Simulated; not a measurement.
# SrMo2: one candidate of a structure search, part 2 of 2

Where does this trial cell of SrMo2 go when cell and atoms are let free?

DFT PBE, scalar-relativistic, plane waves, PAW. Earlier steps stand in the parts before.

## (4) Spin check on a coarse mesh

Contents of input.yaml:

```yaml
crystal:
  lattice:
    - [4.1052078829, 0.0, 0.0]
    - [-2.0526039415, 3.5552143144, 0.0]
    - [0.0, 0.0, 5.4721629684]
  atoms:
    - { symbol: Sr, position: [0.0, 0.0, 0.0] }
    - { symbol: Mo, position: [0.3333333333, 0.6666666667, 0.5], spin: 1.0 }
    - { symbol: Mo, position: [0.6666666667, 0.3333333333, 0.5], spin: 1.0 }
basis:
  ecutwfc: 420
kpoints:
  mp_grid: { grid: [6, 6, 4] }
hamiltonian:
  xc: pbe
scf:
  occupations: { method: gaussian, width: 0.1 }
  lower_state_search: "off"
output:
  forces: true
  stress: true
  eigenvalues: true
  populations: true
magnetization:
  spin_polarized: true
```

On the command line:

```sh
dft run input.yaml --threads 1 --pin off --max-ram 2560MiB --backend cpu --events-out ev --progress --plain --runs-dir out
```

Output, cut to the lines that bear on the results:

```text
[...]
SCF converged after 15 iterations
Magnetization: 0.0000 μB (19.0000 up, 19.0000 down)
Absolute magnetization: 0.0000 μB (∫|ρ↑−ρ↓|, with the PAW one-centre terms)
Spin contamination: 0.0000 ħ² per cell (⟨S²⟩ above its minimum at these occupations)
Per-site moments (μB) at R_I (Å): [(1.249905233442061e-6, 1.4932112075238813), (3.1981656279998966e-6, 0.9776839364610357), (3.1981656278180116e-6, 0.9776839364610357)]
Free energy (F): -13453.761035 eV
[...]
E sigma→0 (E₀):  -13453.754025 eV
Entropy (-TS):   -0.014018 eV (-4.673 meV/atom)
Fermi energy:    10.838322 eV
[...]
--- Forces (eV/Å), atoms counted from 1 ---
  atom   1  Sr    -0.00000000     0.00000000     0.00000000
  atom   2  Mo    -0.00000000     0.00000000    -0.00000000
  atom   3  Mo     0.00000000    -0.00000000     0.00000000
[...]
--- Stress (GPa, compression-positive) ---
        0.184877       0.000000      -0.000000
       -0.000000       0.184877      -0.000000
       -0.000000      -0.000000      -0.040361
  P = ⅓ Tr σ = 0.1098 GPa (1.098 kbar)
--- Band table (eV; the first three rows and the last of 42) ---
  k-point 0 ↑: bands = ["-49.6359", "-48.8886", "-24.4923", "-24.4923", "-23.8772", "-23.5731", "-22.9862", "-22.5772", "-22.5772", "-5.8982", "-5.8256", "-5.8256", "6.3912", "8.2324", "9.4845", "9.4845", "10.4805", "10.4805", "11.1529", "11.1529", "12.4108", "12.6652", "12.6652", "13.0646"]
[...]
--- Löwdin populations: 3 sites ---
  site symbol       q [e]    m [muB]
     0     Sr      8.7949     0.0000
     1     Mo     14.3971     0.0000
     2     Mo     14.3971     0.0000
  spilling = 0.010815 (of n_electrons = 38.000000)
```

It took 17 s on 1 thread of Intel Xeon at 2.50GHz (Skylake/Cascade Lake), shared host; peak memory 0.4 GiB.

Site by site:

```tsv
atom	Löwdin electrons
Sr1	8.79
Mo2	14.40
Mo3	14.40
```

The Löwdin counts miss 0.41 of the 38 electrons, which the atomic orbitals do not span, so they are no charges.

The same cell is solved with trial moments on Mo. The largest site moment that stays is 0.00 μB and the cell's total 0.00 μB. The workflow keeps spin only above 0.25 μB on a site, so the next run goes without spin.

## (5) Final relaxation

The end of the coarse run is made exact in the group found at a tolerance of 0.06 Å and reduced to its primitive cell.

Contents of input.yaml:

```yaml
crystal:
  lattice:
    - [4.1052078829, 0.0, 0.0]
    - [-2.0526039415, 3.5552143144, 0.0]
    - [0.0, 0.0, 5.4721629684]
  atoms:
    - { symbol: Sr, position: [0.0, 0.0, 0.0] }
    - { symbol: Mo, position: [0.3333333333, 0.6666666667, 0.5] }
    - { symbol: Mo, position: [0.6666666667, 0.3333333333, 0.5] }
basis:
  ecutwfc: 420
kpoints:
  mp_grid: { grid: [12, 12, 8] }
hamiltonian:
  xc: pbe
scf:
  occupations: { method: gaussian, width: 0.1 }
output:
  forces: true
  stress: true
  eigenvalues: true
  write_density: true
  write_potential: true
  elf: true
  volumetric_format: npy
relax:
  adjacent_minimum: "off"
  f_tol: 0.01
  max_steps: 80
  cell: { stress_tol: 0.05 }
```

On the command line:

```sh
dft run input.yaml --threads 1 --pin off --max-ram 2560MiB --backend cpu --events-out ev --progress --plain --runs-dir out
```

Output, cut to the lines that bear on the results:

```text
Warning: RAYON_NUM_THREADS=1 ignored (pool sized by the plan → 1); use --threads N
[...]
[... 4 set-up lines as earlier in the session ...]
[...]
Crystal: 3 atoms, lattice volume = 79.866 Å³
Basis set: ecut = 420 eV, 1567 PW (Γ), exchange–correlation on 60×60×80 points (8 copies of the dense FFT grid, shifted against one another)
Bands: 23, of which v1, the nominal top of the filled ones, is band 19 counted from 1 (18 counted from 0)
Symmetry: 24 space group operations
Space group: P6/mmm (ITA 191), of the structure as read, at distance tolerance 4.3e-5 Å
k-points: 95 of 1152
[...]
SCF iter   1: F=—  HF=-13453.788123 eV  |F-HF|=—  |Δ(HF+E_count)|=         —  Δρ=7.49e-3  dr2=4.01e-2  ethr=1.77e-3  ⟨swp⟩=6.3  Hψ=10737  notcnv=0
[...]
--- Stress (GPa, compression-positive) ---
       -0.013083       0.000000      -0.000000
        0.000000      -0.013083      -0.000000
       -0.000000      -0.000000      -0.000810
  P = ⅓ Tr σ = -0.0090 GPa (-0.090 kbar)
--- Band table (eV; the first three rows and the last of 95) ---
[... band rows left out ...]
[...]
--- Relaxed structure (4 steps of the walk, 4 accepted, 1 SCFs on fresh bases) ---
  F+E_penalty+E_count = -13453.78554267 eV   max|allowed force component| = 5.798e-16 eV/Å   (the final SCF, on the basis selected at the relaxed cell)
  cell:  # Å, volume = 79.5188 Å³
    - [4.113593527067267, 2.8926398337494048e-11, 3.395205346630083e-30]
    - [-2.0567967635586846, 3.5624764952690198, 4.180514616482281e-19]
    - [9.789026678998607e-34, 6.434621164912446e-19, 5.426210317399575]
  atoms:
    - { symbol: Sr, position: [-1.1624713680768771e-34, 3.009554377405997e-35, -2.897817305224548e-70] }
    - { symbol: Mo, position: [0.3333333333333333, 0.6666666666666666, 0.49999999999999994] }
    - { symbol: Mo, position: [0.6666666666666665, 0.3333333333333333, 0.49999999999999994] }
```

Run time: 99 s. Hardware: 1 thread of Intel Xeon at 2.50GHz (Skylake/Cascade Lake), shared host; peak memory 0.48 GiB.

Step by step:

| step | energy from step 1 (eV/cell) | largest force component (eV/Å) | pressure (GPa) | volume (Å³) |
| --- | --- | --- | --- | --- |
| 1 | 0.0000 | 0.0000 | 0.06 | 79.87 |
| 2 | -0.0012 | 0.0000 | -0.06 | 79.69 |
| 3 | -0.0013 | 0.0000 | 0.06 | 79.44 |
| 4 | -0.0013 | 0.0000 | -0.01 | 79.52 |
| 5 | -0.0013 | 0.0000 | -0.01 | 79.52 |

Step 1 is the start. Step 5 repeats the geometry before it on a plane-wave basis chosen anew for that cell, so its energy need not be comparable with the rows above.

|  | before | after | change |
| --- | --- | --- | --- |
| a (Å) | 4.105 | 4.114 | +0.2 % |
| b (Å) | 4.105 | 4.114 | +0.2 % |
| c (Å) | 5.472 | 5.426 | -0.8 % |
| volume (Å³/atom) | 26.62 | 26.51 | -0.4 % |
| shortest distance (Å) | 2.370 | 2.375 | +0.2 % |
| space group (0.01 Å) | P6/mmm | P6/mmm | same |

Forces and stress were held to the start's 24 operations: a distortion of lower symmetry was not tested.

Density in a lattice plane of the grid's cell (edges 4.11 and 4.11 Å, at 0.500 of the third edge), which holds Mo.

Ten even steps from '0' (0.06 e/Å³) to '9' (6.55 e/Å³):
```
000000000011110000000000
000000001122211000000000
000000123444321000000000
000001246776531000000000
000013589998531000000000
000135899997521000000000
001247999986310000000000
001358999864210001111000
011357887642111112222110
011245554311111345554211
001122221111124678875311
000011110001246899985310
000000000001368999974210
000000000012579999853100
000000000013589998531000
000000000013567764210000
000000000012344432100000
000000000011222110000000
000000000001111000000000
000000000000000000000000
```
Columns run along the first of these edges and rows up along the second, over one cell in 24 and 20 even steps from the bottom left corner. Atoms in the plane (fractional): Mo at (0.33, 0.67), Mo at (0.67, 0.33).

ELF in the same plane.

Ten even steps from ' ' (0.11) to '@' (0.71):
```
      ....::::::::------------::::::::....      
  ..........::--==++++**++==--::..........      
..........::--**##%%@@%%%%**==::................
::::....::==##@@@@@@@@@@@@%%++::....::::........
::::::::++%%@@@@%%##%%@@@@%%++::::::::::......::
--::::==##@@@@##==++##@@@@##==::::::::........::
------**@@@@%%++--**%%@@%%++------::::::::::::::
----==##@@@@%%****%%@@%%++----------======------
----++##@@@@@@@@@@@@##++------==++**######++==--
::--==##%%@@@@@@%%##++------++##%%@@@@@@%%##==--
----==++######**++==------++##@@@@@@@@@@@@##++--
--------======----------++%%@@%%****%%@@@@##==--
--::::::::::::::------++%%@@%%**--++%%@@@@**----
--::........::::::::==##@@@@##++==##@@@@##==::::
::::......::::::::::++%%@@@@%%##%%@@@@%%++::::::
::........::::....::++%%@@@@@@@@@@@@##==::....::
..................::==**%%%%@@%%##**--::........
        ..........::--==++**++++==--::..........
        ....::::::::------------::::::::....    
      ....::::----------::----------::::....    
```
Columns run along the first of these edges and rows up along the second, over one cell in 24 and 20 even steps from the bottom left corner. Atoms in the plane (fractional): Mo at (0.33, 0.67), Mo at (0.67, 0.33).

Both are smooth fields of the valence electrons: close to the nuclei they are not physical.

Maxima of ELF outside the ion cores: 0.63 between the atoms, 2.0 Å from Mo.

## (6) A further run, with the input changed

input.yaml, as its differences from that of step 5:

```diff
@@ -15,12 +15,10 @@
   xc: pbe
+  hubbard: { sites: [{ species: Mo, l: f, u_eff: 4.0 }] }
 scf:
   occupations: { method: gaussian, width: 0.1 }
+  max_iter: 100
 output:
   forces: true
+  eigenvalues: true
   stress: true
-  eigenvalues: true
-  write_density: true
-  write_potential: true
-  elf: true
-  volumetric_format: npy
 relax:
```

On the command line:

```sh
dft run input.yaml --threads 1 --pin off --max-ram 2560MiB --backend cpu --events-out ev --progress --plain --runs-dir out
```

Output:

```text
Error: inconsistent input (hamiltonian.hubbard.sites[].l, hamiltonian.hubbard.sites[].shell): the file of Mo doesn't list 4f, and it can't be added: PBE doesn't bind the shell 4f of the free atom, whose level lies at +1.05 eV. Type an atom or ion with it (hamiltonian.pseudopotentials.projection_atoms), take another file or name another shell
```

Wall time 0.47 s (1 thread of Intel Xeon at 2.50GHz (Skylake/Cascade Lake), shared host); peak memory 0.089 GiB.

## (7) Why it ended so

Nothing was computed: the input was turned down at the start. The line that matters: «inconsistent input (hamiltonian.hubbard.sites[].l, hamiltonian.hubbard.sites[].shell): the file of Mo doesn't list 4f, and it can't be added: PBE doesn't bind the shell 4f of the free atom, whose level lies at +1.05 eV ...»

Look at the input: hamiltonian.hubbard.sites is [{species: Mo, l: f, u_eff: 4.0}]. U was placed on a shell that is absent, full or empty, where it has nothing to correct.

The cure: delete hamiltonian.hubbard.sites.

## (8) What came out

This closing draws on all 2 parts. Changes of volume or cell count from the first structure of part 1.

| quantity | value |
| --- | --- |
| symmetry at the end (tolerance 0.05 Å) | space group P6/mmm (No. 191) |
| conventional cell | a = 4.114 Å, b = 4.114 Å, c = 5.426 Å, α = 90.00°, β = 90.00°, γ = 120.00° |
| volume | 26.51 Å³/atom |
| energy over the elements | +0.83 eV/atom |
| gap on the mesh | none (metal) |

**Reading.** The symmetry goes from space group P3m1 (No. 156) to space group P6/mmm (No. 191), and the volume per atom grows by 38.6 % from the first guess. The formation energy is positive, so the separate elements lie lower. No finished test with a distortion of lower symmetry is shown, so the end may be a saddle point. Other magnetic orders were not searched.
